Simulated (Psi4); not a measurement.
# CH2NOSi (SMILES O=C=N[SiH2]), step by step, part 3 of 3

Psi4 1.11.

## Step 6: The singlet anion: a structure relaxation at MP2/def2-SVPD (density fitting, density fitting for correlation) (run 5)

Contents of ch2nosi.inp:

```
memory 1600 MB

molecule geom {
  -1 1
  O      1.107003    -2.050421     1.634592
  C      0.656112    -1.193655     0.957180
  N      0.217157    -0.288745     0.280986
  Si    -0.696288     0.613125    -0.894134
  H      0.250658     1.233270    -1.850022
  H     -1.496482     1.636667    -0.182080
  symmetry c1
}

set {
  basis def2-SVPD
  geom_maxiter 50
  num_frozen_docc 8
}

energy_value, wavefunction = optimize("mp2", return_wfn=True)
```

Run with:

```console
$ psi4 ch2nosi.inp ch2nosi.out -n 1
```

ch2nosi.out:

```text
Psi4 1.11 release

gradient() will perform analytic gradient computation.
    SCF Algorithm Type (re)set to DF.

   => Loading Basis Set <=

    Name: DEF2-SVPD
    Role: ORBITAL
    Keyword: BASIS

         ---------------------------------------------------------
                                   SCF
                              RHF Reference
                        1 Threads,   1525 MiB Core
         ---------------------------------------------------------

  ==> Geometry <==

    Molecular point group: c1
    Full point group: C1

    Geometry (in Angstrom), charge = -1, multiplicity = 1:

       Center              X                  Y                   Z               Mass
    ------------   -----------------  -----------------  -----------------  -----------------
         O            0.997473964496    -1.618173539446     1.433136952504    15.994914619570
         C            0.546582964496    -0.761407539446     0.755724952504    12.000000000000
         N            0.107627964496     0.143502460554     0.079530952504    14.003074004430
         SI          -0.805817035504     1.045372460554    -1.095589047496    27.976926534650
         H            0.141128964496     1.665517460554    -2.051477047496     1.007825032230
         H           -1.606011035504     2.068914460554    -0.383535047496     1.007825032230

  Running in c1 symmetry.

  Rotational constants: A =      3.76833  B =      0.08345  C =      0.08281 [cm^-1]
  Rotational constants: A = 112971.67189  B =   2501.86968  C =   2482.56544 [MHz]
  Nuclear repulsion =  128.217085007143339

  Charge       = -1
  Multiplicity = 1
  Electrons    = 38
  Nalpha       = 19
  Nbeta        = 19

  ==> Algorithm <==

  SCF Algorithm Type is DF.
  DIIS enabled.
  MOM disabled.
  Fractional occupation disabled.
  Guess Type is SAD.
  Energy threshold   = 1.00e-10
  Density threshold  = 1.00e-10
  Integral threshold = 1.00e-12

  ==> Primary Basis <==

  Basis Set: DEF2-SVPD
    Blend: DEF2-SVPD
    Number of shells: 43
    Number of basis functions: 103
    Number of Cartesian functions: 111
    Spherical Harmonics?: true
    Max angular momentum: 2

   => Loading Basis Set <=

    Name: (DEF2-SVPD AUX)
    Role: JKFIT
    Keyword: DF_BASIS_SCF

  ==> Integral Setup <==

  DFHelper Memory: AOs need 0.034 GiB; user supplied 1.118 GiB.
  SCF_SUBTYPE=INCORE selected. In-core MEM_DF algorithm will be used.
  Using in-core AOs.

  ==> MemDFJK: Density-Fitted J/K Matrices <==

    J tasked:                   Yes
    K tasked:                   Yes
    wK tasked:                   No
    Memory [MiB]:              1144
    Algorithm:                 Core
    Schwarz Cutoff:           1E-12
    Mask sparsity (%):       2.3565
    Fitting Condition:        1E-10

   => Auxiliary Basis Set <=

  Basis Set: (DEF2-SVPD AUX)
    Blend: DEF2-UNIVERSAL-JKFIT
    Number of shells: 125
    Number of basis functions: 393
    Number of Cartesian functions: 470
    Spherical Harmonics?: true
    Max angular momentum: 4

  Minimum eigenvalue in the overlap matrix is 1.0013697443E-04.
  Reciprocal condition number of the overlap matrix is 1.3889260132E-05.
    Using symmetric orthogonalization.

  ==> Pre-Iterations <==

  SCF Guess: Superposition of Atomic Densities via on-the-fly atomic UHF (no occupation information).

   -------------------------
    Irrep   Nso     Nmo
   -------------------------
     A        103     103
   -------------------------
    Total     103     103
   -------------------------

  ==> Iterations <==

                           Total Energy        Delta E     RMS |[F,P]|

   @DF-RHF iter SAD:  -456.03509908916891   -4.56035e+02   0.00000e+00
   @DF-RHF iter   1:  -456.95378162033381   -9.18683e-01   4.66298e-03 DIIS/ADIIS
   @DF-RHF iter   2:  -457.02444876882538   -7.06671e-02   3.04038e-03 DIIS/ADIIS
   @DF-RHF iter   3:  -457.06301861807083   -3.85698e-02   3.91111e-04 DIIS/ADIIS
   @DF-RHF iter   4:  -457.06457329392578   -1.55468e-03   1.35154e-04 DIIS/ADIIS
   @DF-RHF iter   5:  -457.06482908667158   -2.55793e-04   6.57292e-05 DIIS
   @DF-RHF iter   6:  -457.06487972618879   -5.06395e-05   2.20294e-05 DIIS
   @DF-RHF iter   7:  -457.06489156934691   -1.18432e-05   6.79383e-06 DIIS
   @DF-RHF iter   8:  -457.06489322488085   -1.65553e-06   3.10671e-06 DIIS
   @DF-RHF iter   9:  -457.06489360925440   -3.84374e-07   1.21414e-06 DIIS
   @DF-RHF iter  10:  -457.06489365943139   -5.01770e-08   3.97998e-07 DIIS
   @DF-RHF iter  11:  -457.06489366439564   -4.96425e-09   1.21095e-07 DIIS
   @DF-RHF iter  12:  -457.06489366489529   -4.99654e-10   3.86766e-08 DIIS
   @DF-RHF iter  13:  -457.06489366495180   -5.65024e-11   1.09013e-08 DIIS
   @DF-RHF iter  14:  -457.06489366495617   -4.37694e-12   4.61221e-09 DIIS
   @DF-RHF iter  15:  -457.06489366495708   -9.09495e-13   2.07272e-09 DIIS
   @DF-RHF iter  16:  -457.06489366495788   -7.95808e-13   6.02933e-10 DIIS
   @DF-RHF iter  17:  -457.06489366495651    1.36424e-12   2.18340e-10 DIIS
   @DF-RHF iter  18:  -457.06489366495674   -2.27374e-13   1.16895e-10 DIIS
   @DF-RHF iter  19:  -457.06489366495788   -1.13687e-12   4.23979e-11 DIIS
  Energy and wave function converged.

  ==> Post-Iterations <==

    Orbital Energies [Eh]
    ---------------------

    Doubly Occupied:

[... 16 lines left out ...]
    Final Occupation by Irrep:
[... 12 lines left out ...]
    Total Energy =                       -457.0648936649578786
[... 96 lines left out ...]
   Convergence cutoff =     1E-06
[... 54 lines left out ...]
	 Same-Spin Energy          =      -0.1563618006184304 [Eh]
[... 9 lines left out ...]
	 SCS Opposite-Spin Energy  =      -0.5291803548914152 [Eh]
[... 59 lines left out ...]
	   Step    Total Energy     Delta E     Max Force     RMS Force      Max Disp      RMS Disp   ~
[... 122 lines left out ...]
   @DF-RHF iter   2:  -457.08757512548704   -2.29901e-03   2.74697e-04 DIIS/ADIIS
[... 4 lines left out ...]
   @DF-RHF iter   7:  -457.08824710427797   -1.36543e-06   2.46412e-06 DIIS
[... 4 lines left out ...]
   @DF-RHF iter  12:  -457.08824730981945   -3.53566e-11   9.50553e-09 DIIS
[... 4 lines left out ...]
  Energy and wave function converged.
[... 15 lines left out ...]
    Two-Electron Energy =                 305.4417473604040083
[... 45 lines left out ...]
  Reference energy  = -457.088247309822293
[... 34 lines left out ...]
	 Same-Spin Energy          =      -0.1557811359819918 [Eh]
[... 9 lines left out ...]
	 SCS Opposite-Spin Energy  =      -0.5307772963190441 [Eh]
[... 59 lines left out ...]
	   Step    Total Energy     Delta E     Max Force     RMS Force      Max Disp      RMS Disp
[... 80 lines left out ...]
   @DF-RHF iter   2:  -457.09011982901472   -3.83298e-04   2.09472e-04 DIIS/ADIIS
[... 4 lines left out ...]
   @DF-RHF iter   7:  -457.09033769698794   -7.82590e-08   6.22363e-07 DIIS
[... 4 lines left out ...]
   @DF-RHF iter  12:  -457.09033770946280   -3.63798e-12   2.84466e-09 DIIS
[... 4 lines left out ...]
  Energy and wave function converged.
[... 15 lines left out ...]
    Two-Electron Energy =                 303.5525937695293237
[... 45 lines left out ...]
  Reference energy  = -457.090337709463199
[... 33 lines left out ...]
	 Same-Spin Energy          =      -0.1556908476913474 [Eh]
[... 9 lines left out ...]
	 SCS Opposite-Spin Energy  =      -0.5321286565836204 [Eh]
[... 59 lines left out ...]
	   Step    Total Energy     Delta E     Max Force     RMS Force      Max Disp      RMS Disp
[... 80 lines left out ...]
   @DF-RHF iter   2:  -457.09039497705999   -1.16300e-05   4.92185e-05 DIIS
[... 4 lines left out ...]
   @DF-RHF iter   7:  -457.09040620178092   -1.16245e-09   9.49602e-08 DIIS
[... 4 lines left out ...]
   @DF-RHF iter  12:  -457.09040620208447    3.97904e-13   3.99410e-10 DIIS
[... 12 lines left out ...]
  @DF-RHF Final Energy:  -457.09040620208452
[... 21 lines left out ...]
 Dipole X            :          1.6629824           -1.0495979            0.6133845
[... 46 lines left out ...]
    CGRSolver converged.
[... 18 lines left out ...]
	 Correlation Energy        =      -0.5992608315246573 [Eh]
[... 9 lines left out ...]
	 SCS Total Energy          =    -457.6746231071331295 [Eh]
[... 134 lines left out ...]
                           Total Energy        Delta E     RMS |[F,P]|
[... 5 lines left out ...]
   @DF-RHF iter   4:  -457.09047745445713   -2.97215e-07   1.87338e-06 DIIS
[... 4 lines left out ...]
   @DF-RHF iter   9:  -457.09047755610237   -3.33671e-11   1.33030e-08 DIIS
[... 4 lines left out ...]
  Energy and wave function converged.
[... 15 lines left out ...]
    Two-Electron Energy =                 302.8818921692878803
[... 45 lines left out ...]
  Reference energy  = -457.090477556109704
[... 33 lines left out ...]
	 Same-Spin Energy          =      -0.1556046492117230 [Eh]
[... 9 lines left out ...]
	 SCS Opposite-Spin Energy  =      -0.5323531348698229 [Eh]
[... 59 lines left out ...]
	   Step    Total Energy     Delta E     Max Force     RMS Force      Max Disp      RMS Disp
[... 80 lines left out ...]
   @DF-RHF iter   2:  -457.09048056457902   -1.49664e-07   3.56238e-06 DIIS
[... 4 lines left out ...]
   @DF-RHF iter   7:  -457.09048063717159   -4.45084e-11   1.89841e-08 DIIS
[... 4 lines left out ...]
   @DF-RHF iter  12:  -457.09048063718103   -1.13687e-13   5.76948e-11 DIIS
[... 36 lines left out ...]
    One-Electron Energy =                -883.9941207837265438
[... 18 lines left out ...]
 Dipole Z            :          2.7133083           -1.9790794            0.7342289
[... 4 lines left out ...]
	total time  =          2 seconds =       0.03 minutes

  //>>>>>>>>>>>>>>>>>>>>>>>>>>>>>>>>>>>//
  //               DFMP2               //
  //<<<<<<<<<<<<<<<<<<<<<<<<<<<<<<<<<<<//

  ==> Geometry <==

    Molecular point group: c1
    Full point group: C1

    Geometry (in Angstrom), charge = -1, multiplicity = 1:

       Center              X                  Y                   Z               Mass
    ------------   -----------------  -----------------  -----------------  -----------------
         O            1.134837705642    -1.519903583311     1.553375687707    15.994914619570
         C            0.615476158262    -0.709819612383     0.815390166753    12.000000000000
         N            0.116454467852     0.111587242030     0.096197678133    14.003074004430
         SI          -0.931444642832     0.977494771623    -1.210672727450    27.976926534650
         H            0.244956267358     1.760461795479    -1.804632450687     1.007825032230
         H           -1.345453139694     2.127811909312    -0.285963320630     1.007825032230

  Nuclear repulsion =  124.067237319142762
  Reference energy  = -457.090480637181031

  => Iterations <=

             Iter  Converged  Remaining    Residual
  CGR           1          0          1   1.433E-01
  CGR           2          0          1   3.353E-02
  CGR           3          0          1   1.371E-02
  CGR           4          0          1   4.956E-03
  CGR           5          0          1   1.222E-03
  CGR           6          0          1   2.959E-04
  CGR           7          0          1   9.877E-05
  CGR           8          0          1   3.639E-05
  CGR           9          0          1   1.379E-05
  CGR          10          0          1   4.053E-06
  CGR          11          1          0   8.681E-07

    CGRSolver converged.

   => Auxiliary Basis Set <=

  Basis Set: (DEF2-SVPD AUX)
    Blend: DEF2-UNIVERSAL-JKFIT
    Number of shells: 125
    Number of basis functions: 393
    Number of Cartesian functions: 470
    Spherical Harmonics?: true
    Max angular momentum: 4

	-----------------------------------------------------------
	 ==================> DF-MP2 Energies <====================
	-----------------------------------------------------------
	 Reference Energy          =    -457.0904806371810309 [Eh]
	 Singles Energy            =      -0.0000000000000000 [Eh]
	 Same-Spin Energy          =      -0.1555952295044259 [Eh]
	 Opposite-Spin Energy      =      -0.4436356014997837 [Eh]
	 Correlation Energy        =      -0.5992308310042096 [Eh]
	 Total Energy              =    -457.6897114681852372 [Eh]
	-----------------------------------------------------------
	 ================> DF-SCS-MP2 Energies <==================
	-----------------------------------------------------------
	 SCS Same-Spin Scale       =       0.3333333333333333 [-]
	 SCS Opposite-Spin Scale   =       1.2000000000000000 [-]
	 SCS Same-Spin Energy      =      -0.0518650765014753 [Eh]
	 SCS Opposite-Spin Energy  =      -0.5323627217997404 [Eh]
	 SCS Correlation Energy    =      -0.5842277983012157 [Eh]
	 SCS Total Energy          =    -457.6747084354822732 [Eh]
	-----------------------------------------------------------

  -Total Gradient:
     Atom            X                  Y                   Z
    ------   -----------------  -----------------  -----------------
       1       -0.000026806612     0.000048835312    -0.000039064715
       2        0.000012589467    -0.000077704696     0.000024082793
       3       -0.000050537318     0.000103960093    -0.000067189891
       4        0.000060628360    -0.000086213801     0.000081551955
       5        0.000005121622     0.000004548655    -0.000002799265
       6       -0.000000995527     0.000006574438     0.000003419120

	total time  =          4 seconds =       0.07 minutes

    			-----------------------------------------

    			 OPTKING 3.0: for geometry optimizations

    			        with contributions from

    			-----------------------------------------

	                            ===> Fragment 1 <==

	 Z (Atomic Numbers)          Masses                          Geom
	       8.000000            15.994915          2.14453246 -2.87220151  2.93545462
	       6.000000            12.000000          1.16308138 -1.34136467  1.54086410
	       7.000000            14.003074          0.22006705  0.21086933  0.18178727
	      14.000000            27.976927         -1.76017528  1.84719741 -2.28783988
	       1.000000             1.007825          0.46290026  3.32679065 -3.41026109
	       1.000000             1.007825         -2.54253795  4.02098176 -0.54039236

	 - Coordinate -           - BOHR/RAD -       - ANG/DEG -
	 R(1,2)           =         2.291635           1.212681
	 R(2,3)           =         2.268435           1.200404
	 R(3,4)           =         3.563424           1.885683
[... 9 lines of this table left out ...]
	 D(2,3,4,6)       =         2.328478         133.411942

	        --- Internal Coordinate Step in ANG or DEG, aJ/ANG or AJ/DEG ---
	-------------------------------------------------------------------------------
	           Coordinate      Previous         Force          Change          New
	           ----------      --------        ------          ------        ------
	               R(1,2)       1.21268        0.00056        0.00004       1.21272
	               R(2,3)       1.20040       -0.00004       -0.00000       1.20040
	               R(3,4)       1.88568        0.00105        0.00045       1.88613
[... 9 lines of this table left out ...]
	           D(2,3,4,6)     133.41194       -0.00000       -0.00674     133.40520
	-------------------------------------------------------------------------------

	                                 ==> Convergence Check <==

	Measures of convergence in internal coordinates in au.

	Criteria marked as inactive (o), active & met (*), and active & unmet ( ).

	----------------------------------------------------------------------------------------------
	   Step    Total Energy     Delta E     Max Force     RMS Force      Max Disp      RMS Disp
	----------------------------------------------------------------------------------------------
	  Convergence Criteria     1.00e-06 *    3.00e-04 *             o    1.20e-03 *             o
	----------------------------------------------------------------------------------------------
	     6    -457.68971147   -1.65e-06      1.27e-04 *    4.45e-05 o    8.45e-04 *    2.60e-04 o  ~
	----------------------------------------------------------------------------------------------

Next Geometry in Ang
	Fragment 1 (Ang)

	    O   1.1349842085  -1.5199098878   1.5535569814
	    C   0.6155225007  -0.7099318910   0.8154654580
	    N   0.1164125246   0.1113364842   0.0961802273
	   Si  -0.9316180027   0.9777254106  -1.2109110425
	    H   0.2449573464   1.7605403138  -1.8046385245
	    H  -1.3454317609   2.1278720930  -0.2859580659

    Final optimized geometry and variables:
    Molecular point group: c1
    Full point group: C1

    Geometry (in Angstrom), charge = -1, multiplicity = 1:

    O            1.134837705642    -1.519903583311     1.553375687707
    C            0.615476158262    -0.709819612383     0.815390166753
    N            0.116454467852     0.111587242030     0.096197678133
    SI          -0.931444642832     0.977494771623    -1.210672727450
    H            0.244956267358     1.760461795479    -1.804632450687
    H           -1.345453139694     2.127811909312    -0.285963320630

    Psi4 run time: 0:00:39.83

[set-up sections that repeat, and orbital energies of the middle runs, are left out above]
```

On the terminal:

```text
Optimizer: Optimization complete!
```

Wall time 43 s (1 thread of Intel Xeon at 2.50GHz (Skylake/Cascade Lake), shared host); peak memory 0.29 GiB.

Steps, from the record of the run:

```csv
step,energy from the first frame kept (eV),largest force (eV/Å)
0,0.0000,3.8212
1,-0.6559,1.5946
2,-0.7410,0.4056
3,-0.7464,0.1854
4,-0.7475,0.0386
5,-0.7476,0.0069
```

After the run. Bond lengths: O1–C2 1.213 Å, C2–N3 1.200 Å, N3–Si4 1.886 Å, Si4–H5 1.533 Å, Si4–H6 1.533 Å. Angles: O1–C2–N3 178.7°, C2–N3–Si4 163.8°, N3–Si4–H5 94.4°, N3–Si4–H6 94.4°, H5–Si4–H6 93.3°.

## Step 7: Results

What follows sums up all 3 parts.

```
                                                                         quantity                      value
                                   run 1, UMP2/def2-SVPD: total energy at the end              -457.63108 Eh
run 1, UMP2/def2-SVPD: HOMO energy (Hartree–Fock orbitals) (highest over α and β)                   -9.40 eV
 run 1, UMP2/def2-SVPD: LUMO energy (Hartree–Fock orbitals) (lowest over α and β)                    0.84 eV
               run 1, UMP2/def2-SVPD: correlation energy (8 core orbitals frozen)                 -564.5 mEh
                         run 1, UMP2/def2-SVPD: ⟨S²⟩ of the reference determinant                      0.755
                                              singlet cation, run 2: total energy              -457.31869 Eh
                       singlet cation, run 2: HOMO energy (Hartree–Fock orbitals)                  -17.93 eV
                       singlet cation, run 2: LUMO energy (Hartree–Fock orbitals)                   -7.56 eV
                     singlet cation, run 2: HOMO–LUMO gap (Hartree–Fock orbitals)                   10.37 eV
               singlet cation, run 2: correlation energy (8 core orbitals frozen)                 -565.4 mEh
                                               singlet anion, run 4: total energy              -457.66224 Eh
                        singlet anion, run 4: HOMO energy (Hartree–Fock orbitals)                   -0.98 eV
                        singlet anion, run 4: LUMO energy (Hartree–Fock orbitals)                    6.07 eV
      singlet anion, run 4: HOMO–LUMO gap (to an unbound level, set by the basis)                    7.05 eV
                singlet anion, run 4: correlation energy (8 core orbitals frozen)                 -597.3 mEh
                                    singlet anion, run 5: total energy at the end              -457.68971 Eh
                singlet anion, run 5: correlation energy (8 core orbitals frozen)                 -599.2 mEh
                                                            singlet cation, run 3  no result (not converged)
           adiabatic electron affinity (to the singlet anion, no zero-point term)                   1.595 eV
```

In words: The adiabatic electron affinity (to the singlet anion, no zero-point term) is 1.60 eV (37 kcal/mol). The optimisation (run 1, UMP2/def2-SVPD) took 4 steps and changed the energy by -0.047 eV. The optimisation (singlet anion, run 5) took 6 steps and changed the energy by -0.748 eV. 1 of the 5 runs did not end normally.
